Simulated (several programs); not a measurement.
# What each method gives for TiS2 (2H monolayer)

TiS2 (2H monolayer), relaxed with r2SCAN in the unnamed code, was computed with several methods. In-plane lattice: a = 3.346 Å, b = 3.346 Å, γ = 120.0°; thickness between the outer nuclei 2.99 Å. Around Ti lie 6 S at 2.44 Å; around S lie 3 Ti at 2.44 Å. No spin polarisation and no zero-point or thermal motion; the cell was built from a prototype and may be hypothetical.

```xyz
3
Lattice="3.3460 0.0000 0.0000 -1.6730 2.8977 0.0000 0.0000 0.0000 30.5837" Properties=species:S:1:pos:R:3 pbc="T T F"
Ti    0.0000    1.9318    9.0000
S     1.6730    0.9659   10.4957
S     1.6730    0.9659    7.5043
```
Two periodic directions, a and b.

Gaps and times are for a single point on this cell. Times are rough, from shared hosts (AMD EPYC 7R13 Processor; Arm Neoverse V1; NVIDIA H100 80GB HBM3). Each method has its own mesh and cell size. PM7 (MOPAC), GFN1-xTB (tblite), GFN2-xTB (tblite) treat a cluster of cells at its zone centre, which samples few k points: where these miss a band edge, the gap comes out too large for that reason alone. Gaps from k meshes are read at a limited set of points (mesh, symmetry points, PBE's band edges), so each method's own least gap may be somewhat smaller. xTB and the PM methods were fitted mostly to molecules, and can miss a solid's gap by electronvolts. Minimal bases can be far off for gaps. Times of the plane-wave ladder aren't listed, since it ran on unlike processors and cards. GLLB-SC's gap includes the derivative discontinuity. d marks a direct gap, i an indirect one (no mark: not told apart), a dash a value that wasn't computed or didn't pass its checks.

```tsv
method	kind	gap (eV)	atoms computed	processor time
GFN1-xTB (tblite)	tight binding	0.83	cluster	–
GFN2-xTB (tblite)	tight binding	0.55	cluster	–
light PBE (260 eV and a coarse mesh)	light plane-wave	0.71 i	3	3.6 s
PBE/single zeta (GPAW)	small basis	0.50 i	3	–
LDA	semilocal	0.60 i	3	–
PBE	semilocal	0.71 i	3	–
PBE0	hybrid	2.36 i	3	–
HSE06	hybrid	1.65 i	3	–
r2SCAN	semilocal	1.00 i	3	–
r2SCAN0	hybrid	2.57 i	3	–
LC-ωPBE	hybrid	6.52 i	3	–
GLLB-SC (GPAW)	model potential	1.64	3	–
PM7 (MOPAC)	semi-empirical	2.85	cluster	–
```

Against HSE06 (1.65 eV) and with closed or daggered gaps left aside, the nearest gap at the points sampled is that of GLLB-SC (GPAW) (-0.01 eV) and the farthest that of LC-ωPBE (+4.87 eV). HSE06 is only a yardstick of convenience, and nearness to it can be luck.
